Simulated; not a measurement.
# TiC3N3: from a guess to a relaxed structure, part 3 of 3

Aim: relax a trial structure of TiC3N3 and see where it ends.

DFT PBE, scalar-relativistic, plane waves, PAW.

**4. Final relaxation**

The end of the coarse run is made exact in the group found at a tolerance of 0.06 Å and reduced to its primitive cell. The moments had died out, so spin is switched off.

File input.yaml:

```yaml
crystal:
  lattice:
    - [0.0, 5.382947112, 5.382947112]
    - [5.382947112, 0.0, 5.382947112]
    - [5.382947112, 5.382947112, 0.0]
  atoms:
    - { symbol: Ti, position: [0.0, 0.0, 0.0] }
    - { symbol: Ti, position: [0.5, 0.5, 0.5] }
    - { symbol: C, position: [0.7998859776, 0.2001140224, 0.2001140224] }
    - { symbol: C, position: [0.2001140224, 0.7998859776, 0.2001140224] }
    - { symbol: C, position: [0.2001140224, 0.2001140224, 0.7998859776] }
    - { symbol: C, position: [0.2001140224, 0.7998859776, 0.7998859776] }
    - { symbol: C, position: [0.7998859776, 0.2001140224, 0.7998859776] }
    - { symbol: C, position: [0.7998859776, 0.7998859776, 0.2001140224] }
    - { symbol: "N", position: [0.6907880609, 0.3092119391, 0.3092119391] }
    - { symbol: "N", position: [0.3092119391, 0.6907880609, 0.3092119391] }
    - { symbol: "N", position: [0.3092119391, 0.3092119391, 0.6907880609] }
    - { symbol: "N", position: [0.3092119391, 0.6907880609, 0.6907880609] }
    - { symbol: "N", position: [0.6907880609, 0.3092119391, 0.6907880609] }
    - { symbol: "N", position: [0.6907880609, 0.6907880609, 0.3092119391] }
basis:
  ecutwfc: 420
kpoints:
  mp_grid: { grid: [6, 6, 6] }
hamiltonian:
  xc: pbe
scf:
  occupations: { method: gaussian, width: 0.1 }
output:
  forces: true
  stress: true
  eigenvalues: true
  write_density: true
  write_potential: true
  elf: true
  volumetric_format: npy
relax:
  adjacent_minimum: "off"
  f_tol: 0.01
  max_steps: 80
  cell: { stress_tol: 0.05 }
```

The run is started by

```bash
> dft run input.yaml --threads 1 --pin off --max-ram 2560MiB --backend cpu --events-out ev --progress --plain --runs-dir out
```

What it wrote:

```text
Warning: RAYON_NUM_THREADS=1 ignored (pool sized by the plan → 1); use --threads N
Engine: dft, x86_64-unknown-linux-gnu
Pseudopotentials: kind: paw
Pseudopotential: Ti, paw, valence charge 12, recommended cutoff 420 eV (normal), Ti.paw
Pseudopotential: C, paw, valence charge 4, recommended cutoff 420 eV (normal), C.paw
Pseudopotential: N, paw, valence charge 5, recommended cutoff 420 eV (normal), N.paw
Functional definition: PBE
  parameter kappa = 0.804
  parameter beta = 0.06672455060314922
  exchange = pbe_x(kappa = kappa, mu = beta*pi^2/3)
  correlation = pbe_c(beta = beta)
Crystal: 14 atoms, lattice volume = 311.954 Å³
Basis set: ecut = 420 eV, 6081 PW (Γ), exchange–correlation on 108×108×108 points (8 copies of the dense FFT grid, shifted against one another)
Bands: 53, of which v1, the nominal top of the filled ones, is band 39 counted from 1 (38 counted from 0)
Symmetry: 48 space group operations
Space group: Fm-3m (ITA 225), of the structure as read, at distance tolerance 6.8e-5 Å
k-points: 16 of 216
Non-local potential: Ti, projectors of the file, l = 0: 3, l = 1: 2, l = 2: 3, l = 3: 1
Non-local potential: C, projectors of the file, l = 0: 2, l = 1: 2, l = 2: 1
Non-local potential: N, projectors of the file, l = 0: 2, l = 1: 2, l = 2: 1
PAW form: soft (Blöchl's): semilocal exchange-correlation on the pseudo side does not see the compensation charge
PAW one-centre angular grid: Ti, 590 points (default); XC on 64 Gauss nodes
PAW one-centre angular grid: C, 110 points (default); XC on 64 Gauss nodes
PAW one-centre angular grid: N, 110 points (default); XC on 64 Gauss nodes
Initial density: superposition of atomic densities (neutral atoms: chi_scale 0, normalization atom), corrected by the library's trained network
Initial wavefunctions: pseudopotential atomic-orbital guess
Functional: x = pbe(κ = 0.804, μ = 0.2195149727645171), c = pbe(β = 0.06672455060314922)
SCF iter   1: F=—  HF=-8808.426689 eV  |F-HF|=—  |Δ(HF+E_count)|=         —  Δρ=1.40e-2  dr2=1.63e0  ethr=1.77e-3  ⟨swp⟩=6.0  Hψ=3414  notcnv=0  defer=22
preconditioner: auto → LDOS  [metal: Δε(μ)=0.009 eV  Ē_g=10.218 eV  σ=0.100 eV  W_gap=0.05  n_scr=58 (ndim 8)  ℏωp=16.6 eV  f_vac=0.374  D(μ)=7.31/eV (n_scr^D=58)  β→1.0]
SCF iter   2: F=—  HF=-8808.401241 eV  |F-HF|=—  |Δ(HF+E_count)|=   2.54e-2  Δρ=8.37e-3  dr2=4.38e-1  ethr=1.77e-3  ⟨swp⟩=1.0  Hψ=976  notcnv=0  defer=57
SCF iter   3: F=—  HF=-8808.390418 eV  |F-HF|=—  |Δ(HF+E_count)|=   1.08e-2  Δρ=5.62e-3  dr2=1.78e-1  ethr=5.62e-4  ⟨swp⟩=2.0  Hψ=1168  notcnv=0  defer=109
SCF iter   4: F=—  HF=-8808.370153 eV  |F-HF|=—  |Δ(HF+E_count)|=   2.03e-2  Δρ=1.72e-3  dr2=1.47e-2  ethr=2.28e-4  ⟨swp⟩=2.0  Hψ=1064  notcnv=0  defer=109
SCF iter   5: F=—  HF=-8808.369405 eV  |F-HF|=—  |Δ(HF+E_count)|=   7.48e-4  Δρ=2.52e-4  dr2=2.96e-4  ethr=1.89e-5  ⟨swp⟩=2.1  Hψ=1053  notcnv=0  defer=109
SCF iter   6: F=—  HF=-8808.369418 eV  |F-HF|=—  |Δ(HF+E_count)|=   1.36e-5  Δρ=1.47e-4  dr2=1.21e-4  ethr=3.80e-7  ⟨swp⟩=2.0  Hψ=1342  notcnv=0  defer=109
SCF iter   7: F=—  HF=-8808.369415 eV  |F-HF|=—  |Δ(HF+E_count)|=   3.06e-6  Δρ=5.50e-5  dr2=1.60e-5  ethr=1.56e-7  ⟨swp⟩=2.0  Hψ=863  notcnv=0  defer=109
SCF iter   8: F=—  HF=-8808.369319 eV  |F-HF|=—  |Δ(HF+E_count)|=   9.63e-5  Δρ=1.81e-5  dr2=1.90e-6  ethr=2.05e-8  ⟨swp⟩=2.0  Hψ=919  notcnv=0  defer=111
SCF iter   9: F=-8808.369319 eV  HF=-8808.369319 eV  |F-HF|=3.48e-8  |Δ(HF+E_count)|=   1.06e-7  Δρ=4.31e-6  dr2=3.91e-8  ethr=1.28e-10  ⟨swp⟩=15.8  Hψ=6720  notcnv=0
SCF 1 converged in 9 iterations: F = -8808.369319 eV  dr2 = 3.91e-8
relax step   1: F+E_penalty+E_count = -8808.36931877 eV  Δ(F+E_penalty+E_count) = +0.000e0 eV  max|allowed force component| = 7.094e-3 eV/Å  Δτ_max = 0.0000 Å  P = +0.083 GPa  Ω = 311.954 Å³  (9 SCF iters, dr2 threshold 1.00e-7 eV, accepted)
Crystal: 14 atoms, lattice volume = 312.343 Å³
Initial density: handed on by an earlier stage of this run
Initial wavefunctions: those handed on with the density
iter 1 solved again at ethr=3.24e-7 eV; its pass at ethr=3.10e-3 eV (dr2=2.52e-4 eV) is discarded
SCF iter   1: F=—  HF=-8808.368902 eV  |F-HF|=—  |Δ(HF+E_count)|=         —  Δρ=1.72e-4  dr2=2.14e-4  ethr=3.24e-7  ⟨swp⟩=2.0  Hψ=3015  notcnv=0
preconditioner: auto → LDOS  [metal: Δε(μ)=0.011 eV  Ē_g=10.279 eV  σ=0.100 eV  W_gap=0.06  n_scr=58 (ndim 8)  ℏωp=16.5 eV  f_vac=0.374  D(μ)=7.23/eV (n_scr^D=58)  β→1.0]
SCF iter   2: F=—  HF=-8808.368875 eV  |F-HF|=—  |Δ(HF+E_count)|=   2.74e-5  Δρ=1.01e-4  dr2=5.54e-5  ethr=2.74e-7  ⟨swp⟩=2.6  Hψ=1343  notcnv=0
SCF iter   3: F=—  HF=-8808.368863 eV  |F-HF|=—  |Δ(HF+E_count)|=   1.20e-5  Δρ=5.14e-5  dr2=1.74e-5  ethr=7.11e-8  ⟨swp⟩=2.1  Hψ=1036  notcnv=0
SCF iter   4: F=—  HF=-8808.368853 eV  |F-HF|=—  |Δ(HF+E_count)|=   9.92e-6  Δρ=1.74e-5  dr2=1.99e-6  ethr=2.23e-8  ⟨swp⟩=1.8  Hψ=914  notcnv=0
SCF iter   5: F=—  HF=-8808.368777 eV  |F-HF|=—  |Δ(HF+E_count)|=   7.63e-5  Δρ=8.48e-6  dr2=2.19e-7  ethr=2.55e-9  ⟨swp⟩=2.0  Hψ=1178  notcnv=0
SCF iter   6: F=-8808.368776 eV  HF=-8808.368776 eV  |F-HF|=4.04e-9  |Δ(HF+E_count)|=   3.82e-8  Δρ=1.32e-6  dr2=8.31e-9  ethr=2.21e-11  ⟨swp⟩=13.4  Hψ=6604  notcnv=0
SCF 2 converged in 6 iterations: F = -8808.368776 eV  dr2 = 8.31e-9
relax step   2: F+E_penalty+E_count = -8808.36877647 eV  Δ(F+E_penalty+E_count) = +5.423e-4 eV  max|allowed force component| = 6.866e-3 eV/Å  Δτ_max = 0.0003 Å  P = +0.011 GPa  Ω = 312.343 Å³  energy of the carried Pulay correction = -6.680e-4 eV  (6 SCF iters, dr2 threshold 1.73e-8 eV, accepted)
Initial wavefunctions: pseudopotential atomic-orbital guess (no wavefunctions were taken with the density)
iter 1 solved again at ethr=6.74e-8 eV; its pass at ethr=3.10e-3 eV (dr2=5.26e-5 eV) is discarded
SCF iter   1: F=—  HF=-8808.369521 eV  |F-HF|=—  |Δ(HF+E_count)|=         —  Δρ=5.52e-6  dr2=2.32e-8  ethr=6.74e-8  ⟨swp⟩=4.1  Hψ=6117  notcnv=0
preconditioner: auto → LDOS  [metal: Δε(μ)=0.011 eV  Ē_g=10.278 eV  σ=0.100 eV  W_gap=0.06  n_scr=58 (ndim 8)  ℏωp=16.5 eV  f_vac=0.374  D(μ)=7.24/eV (n_scr^D=58)  β→1.0]
SCF iter   2: F=—  HF=-8808.369436 eV  |F-HF|=—  |Δ(HF+E_count)|=   8.48e-5  Δρ=2.62e-6  dr2=1.80e-8  ethr=2.97e-11  ⟨swp⟩=3.1  Hψ=1843  notcnv=0
SCF iter   3: F=—  HF=-8808.369436 eV  |F-HF|=—  |Δ(HF+E_count)|=   3.20e-9  Δρ=7.14e-7  dr2=2.18e-9  ethr=2.30e-11  ⟨swp⟩=2.0  Hψ=1225  notcnv=0
SCF iter   4: F=—  HF=-8808.369436 eV  |F-HF|=—  |Δ(HF+E_count)|=  3.09e-11  Δρ=3.49e-7  dr2=4.29e-10  ethr=2.80e-12  ⟨swp⟩=2.2  Hψ=1230  notcnv=0
SCF iter   5: F=-8808.369436 eV  HF=-8808.369436 eV  |F-HF|=7.46e-11  |Δ(HF+E_count)|=  5.82e-11  Δρ=1.34e-7  dr2=1.01e-10  ethr=1.00e-12  ⟨swp⟩=9.6  Hψ=4283  notcnv=0
SCF 3 converged in 5 iterations: F = -8808.369436 eV  dr2 = 1.01e-10
relax step   3: F+E_penalty+E_count = -8808.36943636 eV  Δ(F+E_penalty+E_count) = -6.599e-4 eV  max|allowed force component| = 6.925e-3 eV/Å  Δτ_max = 0.0000 Å  P = +0.014 GPa  Ω = 312.343 Å³  stress off target by 1.41e-2 GPa  SCF on the basis re-selected at this cell (its energy is not comparable with the rows above)  (5 SCF iters)
basis re-selected at this cell: Δ(F+E_penalty+E_count) = -6.599e-4 eV, ΔP = +0.003 GPa vs the last step (what re-selecting the basis moved, of the pressure what is left beyond the Pulay correction that the steps carried, after the strain that the cell walked since its last selection, with what the two solves' SCF thresholds leave and, on support functions, any second-order correction that the steps lacked; it is no measure of the basis error at this ecutwfc). This SCF's stress stands 1.41e-2 GPa from its target on what of the cell is left free (relax.cell.stress_tol is 5.00e-2 GPa) and its largest allowed force component is 6.92e-3 eV/Å (relax.f_tol is 1.00e-2 eV/Å): within both
WARN: The output density's exchange-correlation potential varies sharply where the density is thin. Do not read a vacuum level from v_tot or v_xc, or from such a field of the output density. On a cell that repeats whose density bears no net charge and no dipole along the vacuum's axis use v_es (v_loc + v_h of the components); under efield.dipole_correction with no amplitude use v_es + v_field, which holds any external_charges[].barrier, or the levels of the report's work_function block, which leave it out; under a non-zero efield.amplitude the vacuum is tilted and has no level; on a cell that repeats and bears such a dipole with no correction it is tilted too, and efield.dipole_correction with no amplitude gives each side of its ramp a level where efield: is served; in a cell that repeats whose density bears a net charge (total_charge, or a fill off its count) it is curved and has none; of a slab under crystal.periodic whose density bears no net charge use v_es, which has a level on each side, short of where the two are joined; of another it falls or rises all the way out and has none; of a slab beside external_charges read slab_vacuum_level instead, which it has where they leave it neutral. The grid or the basis barely resolves most such structure, and the values can differ between equally converged runs; as a rule a tighter scf.convergence.dr2_threshold does not remove it. Where the density itself ripples (under the LDA too) a higher basis.ecutwfc lessens it. The files hold the spikes' plane waves up to the density's cutoff. Files: v_tot_of_output_density and the like, and their columns of v_z.tsv (output.write_potential); v_xc_of_output_density and the like, and their columns of v_comp_z.tsv (output.write_potential_components). Measured: with its Gaussian average of σ = 0.25 Å subtracted twice, the exchange-correlation potential is over 0.1 eV at 1264 of the grid points where the equally averaged density (valence and model cores) is under 1e-3 e/Å³, and 1.64 eV at the most among them, at an averaged density of 1.0e-4 e/Å³. The input density's (outcome.potential() and, of a run that writes arrays, v_tot and v_xc) is over 0.1 eV, so measured, at 1264 points of its own thin density, 1.64 eV at the most. See output.write_potential in the manual, Limitations
SCF converged after 5 iterations
Free energy (F): -8808.369436 eV
Harris-Foulkes:  -8808.369436 eV  (|F-HF|=7.46e-11)
Internal energy: -8808.333261 eV  (E = F + TS)
E sigma→0 (E₀):  -8808.351349 eV
Entropy (-TS):   -0.036175 eV (-2.584 meV/atom)
Fermi energy:    0.420971 eV
--- Per-component energies (eV) ---
  E_band       = -1061.532183
  E_kinetic    = 1819.605727
  E_local      = -8178.268851  (includes V_loc(G=0)·N_el)
  E_nonlocal   = 461.802426
  E_hartree    = 3177.208758
  E_xc         = -823.518759
  E_vxc        = -1030.390771  (∫ρ·V_xc dr)
  E_paw        = -3449.597850  (= ΣΔE_a)
  E_vpaw       = -488.698509  (= ΣTr[D̂ρ^β])
  E_aug_tail   = 0.000882  (compensation charges beyond the density's cutoff)
  E_ewald      = -1815.565594
  E_smearing   = -0.036175  (= −TS)
  E_closure    = -0.000000  (closes the sum)
  Σ components = -8808.369436   (vs F -8808.369436, Δ=0.00e0)
--- Forces (eV/Å), atoms counted from 1 ---
  atom   1  Ti    -0.00000000    -0.00000000    -0.00000000
  atom   2  Ti     0.00000000    -0.00000000     0.00000000
  atom   3  C      0.00397706    -0.00000000     0.00000000
  atom   4  C     -0.00000000     0.00397706     0.00000000
  atom   5  C      0.00000000    -0.00000000     0.00397706
  atom   6  C     -0.00397706     0.00000000    -0.00000000
  atom   7  C      0.00000000    -0.00397706     0.00000000
  atom   8  C      0.00000000     0.00000000    -0.00397706
  atom   9  N     -0.00692493    -0.00000000    -0.00000000
  atom  10  N      0.00000000    -0.00692493     0.00000000
  atom  11  N     -0.00000000     0.00000000    -0.00692493
  atom  12  N      0.00692493     0.00000000    -0.00000000
  atom  13  N     -0.00000000     0.00692493    -0.00000000
  atom  14  N      0.00000000     0.00000000     0.00692493
  max |Σ_I F_I| component: 5.20e-18 eV/Å
--- Stress (GPa, compression-positive) ---
        0.014119      -0.000000      -0.000000
       -0.000000       0.014119      -0.000000
       -0.000000      -0.000000       0.014119
  P = ⅓ Tr σ = 0.0141 GPa (0.141 kbar)
--- Band table (eV; the first three rows and the last of 16) ---
  k-point 0: bands = ["-57.6367", "-56.9693", "-33.8630", "-33.8630", "-33.8630", "-33.2011", "-33.2011", "-33.2011", "-17.6986", "-17.4784", "-17.4784", "-17.4784", "-17.4633", "-17.4633", "-8.2962", "-7.0328", "-7.0328", "-6.5528", "-6.5528", "-6.5528", "-5.6481", "-4.5633", "-4.5633", "-4.5633", "-4.2087", "-4.2087", "-3.6285", "-3.6285", "-3.6285", "-3.4247", "-3.4247", "-3.4247", "-3.2761", "-3.2761", "-3.2761", "-2.9627", "-2.9627", "-2.9627", "-0.0797", "-0.0797", "-0.0797", "1.9049", "1.9049", "1.9049", "3.8723", "3.8723", "4.2314", "4.2314", "4.2314", "5.0083", "5.0083", "5.0083", "5.0276"]
  k-point 1: bands = ["-57.6367", "-56.9693", "-33.8630", "-33.8630", "-33.8630", "-33.2011", "-33.2011", "-33.2011", "-17.6910", "-17.4871", "-17.4775", "-17.4775", "-17.4643", "-17.4643", "-8.2336", "-7.0333", "-7.0333", "-6.7715", "-6.5439", "-6.5439", "-5.4439", "-4.5551", "-4.5234", "-4.5234", "-4.2155", "-4.2155", "-3.6729", "-3.6316", "-3.6316", "-3.4937", "-3.4937", "-3.3993", "-3.3467", "-3.3467", "-3.3216", "-2.9938", "-2.9093", "-2.9093", "0.0488", "0.0628", "0.0628", "1.7488", "1.7659", "1.7659", "3.9137", "3.9137", "4.3385", "4.3673", "4.3673", "4.9588", "4.9588", "5.0597", "5.0597"]
  k-point 2: bands = ["-57.6367", "-56.9693", "-33.8630", "-33.8630", "-33.8630", "-33.2011", "-33.2011", "-33.2011", "-17.6729", "-17.5067", "-17.4753", "-17.4753", "-17.4666", "-17.4666", "-8.0673", "-7.1423", "-7.0342", "-7.0342", "-6.5262", "-6.5262", "-5.1177", "-4.5500", "-4.4273", "-4.4273", "-4.1962", "-4.1962", "-3.7668", "-3.7427", "-3.7427", "-3.6886", "-3.6886", "-3.4171", "-3.3306", "-3.2962", "-3.2962", "-3.0731", "-2.8758", "-2.8758", "0.3883", "0.4291", "0.4291", "1.3643", "1.4061", "1.4061", "4.0719", "4.0719", "4.5886", "4.6691", "4.6691", "4.7757", "4.7757", "5.1569", "5.1638"]
  k-point 15: bands = ["-57.6367", "-56.9693", "-33.8630", "-33.8630", "-33.8630", "-33.2011", "-33.2011", "-33.2011", "-17.6558", "-17.5123", "-17.4801", "-17.4796", "-17.4725", "-17.4646", "-7.9497", "-7.5520", "-7.0345", "-6.6355", "-6.4888", "-6.4634", "-5.2218", "-4.5300", "-4.4267", "-4.2733", "-4.1628", "-4.1314", "-4.0872", "-4.0489", "-4.0470", "-3.6987", "-3.6413", "-3.5802", "-3.4137", "-3.3089", "-3.1029", "-2.9722", "-2.7374", "-2.6605", "0.1875", "0.7404", "0.9845", "1.1893", "1.2727", "1.6558", "3.9672", "4.0969", "4.3132", "4.4927", "4.5059", "4.5989", "4.7495", "4.9153", "4.9674"]
--- Relaxed structure (2 steps of the walk, 2 accepted, 1 SCFs on fresh bases) ---
  F+E_penalty+E_count = -8808.36943636 eV   max|allowed force component| = 6.925e-3 eV/Å   (the final SCF, on the basis selected at the relaxed cell)
  cell:  # Å, volume = 312.3427 Å³
    - [-1.393265790244888e-35, 5.385182751527165, 5.385182751527165]
    - [5.385182751527165, -7.961518801399358e-36, 5.385182751527165]
    - [5.385182751527165, 5.385182751527165, -2.5078784224407984e-35]
  atoms:
    - { symbol: Ti, position: [-1.2530769779765585e-35, 3.5966827608131716e-22, -1.798341380406361e-22] }
    - { symbol: Ti, position: [0.5, 0.5, 0.5] }
    - { symbol: C, position: [0.7998572569904361, 0.20014274300956397, 0.20014274300956392] }
    - { symbol: C, position: [0.20014274300956397, 0.7998572569904361, 0.20014274300956392] }
    - { symbol: C, position: [0.20014274300956397, 0.20014274300956397, 0.7998572569904361] }
    - { symbol: C, position: [0.20014274300956392, 0.7998572569904361, 0.7998572569904361] }
    - { symbol: C, position: [0.7998572569904361, 0.20014274300956392, 0.7998572569904361] }
    - { symbol: C, position: [0.7998572569904361, 0.7998572569904361, 0.20014274300956392] }
    - { symbol: N, position: [0.6907972354559051, 0.30920276454409495, 0.3092027645440949] }
    - { symbol: N, position: [0.30920276454409495, 0.6907972354559051, 0.3092027645440949] }
    - { symbol: N, position: [0.30920276454409495, 0.30920276454409495, 0.6907972354559051] }
    - { symbol: N, position: [0.309202764544095, 0.690797235455905, 0.6907972354559049] }
    - { symbol: N, position: [0.690797235455905, 0.309202764544095, 0.6907972354559049] }
    - { symbol: N, position: [0.690797235455905, 0.690797235455905, 0.309202764544095] }
```

Wall time 2.3 min (1 thread of Intel Xeon at 2.50GHz (Skylake/Cascade Lake), shared host); peak memory 0.67 GiB.

Step by step:

| step | E - E(step 1) (eV/cell) | largest force component (eV/Å) | pressure (GPa) | volume (Å³) |
| --- | --- | --- | --- | --- |
| 1 | 0.0000 | 0.0071 | 0.08 | 311.95 |
| 2 | 0.0005 | 0.0069 | 0.01 | 312.34 |
| 3 | -0.0001 | 0.0069 | 0.01 | 312.34 |

Step 1 is the start. Step 3 repeats the geometry before it on a plane-wave basis chosen anew for that cell, so its energy need not be comparable with the rows above.

|  | before | after | change |
| --- | --- | --- | --- |
| a (Å) | 7.613 | 7.616 | 0.0 % |
| b (Å) | 7.613 | 7.616 | 0.0 % |
| c (Å) | 7.613 | 7.616 | 0.0 % |
| volume (Å³/atom) | 22.28 | 22.31 | +0.1 % |
| shortest distance (Å) | 1.175 | 1.175 | 0.0 % |
| space group (0.01 Å) | Fm-3m | Fm-3m | same |

The run keeps the 48 symmetry operations of the start, so it could not have lowered the symmetry.

Density in a lattice plane of the grid's cell (edges 7.62 and 7.62 Å, at 0.200 of the third edge), which holds C.

Values in e/Å³, 12 rows by 12 columns:
```
0.17 0.48 0.51 0.17 0.04 0.01 0.01 0.07 0.27 0.59 0.35 0.14
0.14 0.71 1.76 1.27 0.35 0.06 0.03 0.13 0.62 1.53 1.62 0.35
0.11 0.21 1.03 1.97 1.46 0.35 0.05 0.11 0.70 1.96 1.53 0.59
0.07 0.04 0.13 0.41 0.75 0.50 0.11 0.05 0.22 0.70 0.62 0.27
0.02 0.01 0.01 0.04 0.10 0.13 0.07 0.04 0.05 0.11 0.13 0.07
0.01 0.00 0.00 0.00 0.01 0.02 0.03 0.07 0.11 0.05 0.03 0.01
0.00 0.00 0.00 0.00 0.00 0.00 0.02 0.13 0.50 0.35 0.06 0.01
0.00 0.00 0.00 0.00 0.00 0.00 0.01 0.10 0.75 1.46 0.35 0.04
0.02 0.00 0.00 0.00 0.00 0.00 0.00 0.04 0.41 1.97 1.27 0.17
0.05 0.01 0.00 0.00 0.00 0.00 0.00 0.01 0.13 1.03 1.76 0.51
0.09 0.02 0.01 0.00 0.00 0.00 0.00 0.01 0.04 0.21 0.71 0.48
0.12 0.09 0.05 0.02 0.00 0.00 0.01 0.02 0.07 0.11 0.14 0.17
```
Columns run along the first of these edges and rows up along the second, over one cell in 12 and 12 even steps from the bottom left corner. Atoms in the plane (fractional): C at (0.80, 0.20), C at (0.20, 0.80), C at (0.80, 0.80).

ELF in the same plane.

Values, 12 rows by 12 columns:
```
0.19 0.89 0.75 0.50 0.24 0.01 0.06 0.34 0.60 0.84 0.74 0.07
0.14 0.92 0.43 0.63 0.65 0.27 0.03 0.47 0.74 0.35 0.78 0.74
0.22 0.63 0.68 0.55 0.82 0.67 0.10 0.37 0.74 0.83 0.35 0.84
0.37 0.08 0.54 0.64 0.76 0.73 0.40 0.06 0.64 0.74 0.74 0.60
0.16 0.02 0.06 0.25 0.41 0.48 0.20 0.03 0.06 0.37 0.47 0.34
0.04 0.01 0.00 0.02 0.06 0.05 0.03 0.20 0.40 0.10 0.03 0.06
0.00 0.00 0.00 0.00 0.00 0.00 0.05 0.48 0.73 0.67 0.27 0.01
0.01 0.00 0.00 0.00 0.00 0.00 0.06 0.41 0.76 0.82 0.65 0.24
0.10 0.00 0.00 0.00 0.00 0.00 0.02 0.25 0.64 0.55 0.63 0.50
0.29 0.01 0.00 0.00 0.00 0.00 0.00 0.06 0.54 0.68 0.43 0.75
0.32 0.03 0.01 0.00 0.00 0.00 0.01 0.02 0.08 0.63 0.92 0.89
0.12 0.32 0.29 0.10 0.01 0.00 0.04 0.16 0.37 0.22 0.14 0.19
```
Columns run along the first of these edges and rows up along the second, over one cell in 12 and 12 even steps from the bottom left corner. Atoms in the plane (fractional): C at (0.80, 0.20), C at (0.20, 0.80), C at (0.80, 0.80).

Both are smooth fields of the valence electrons: close to the nuclei they are not physical.

Outside the cores ELF peaks at 0.96 in the shell around C, 0.7 Å from C; 0.91 on the N–Ti line, 0.7 Å from N; 0.86 between the atoms, 0.6 Å from N.

**5. Results**

What follows sums up all 3 parts. Changes of volume or cell count from the first structure of part 1.

| quantity | value |
| --- | --- |
| symmetry at the end (tolerance 0.05 Å) | space group Fm-3m (No. 225) |
| conventional cell | a = 10.770 Å, b = 10.770 Å, c = 10.770 Å, α = 90.00°, β = 90.00°, γ = 90.00° |
| volume | 22.31 Å³/atom |
| energy over the elements (uncorrected; H, N, O, F and Cl as molecules) | +0.05 eV/atom |
| gap on the mesh | none (metal) |

What this shows: The space group Fm-3m (No. 225) is kept, and the volume per atom grows by 15.1 % from the first guess. With a positive formation energy it can't be a ground state. No finished test with a distortion of lower symmetry is shown, so the end may be a saddle point. Other magnetic orders were not searched.
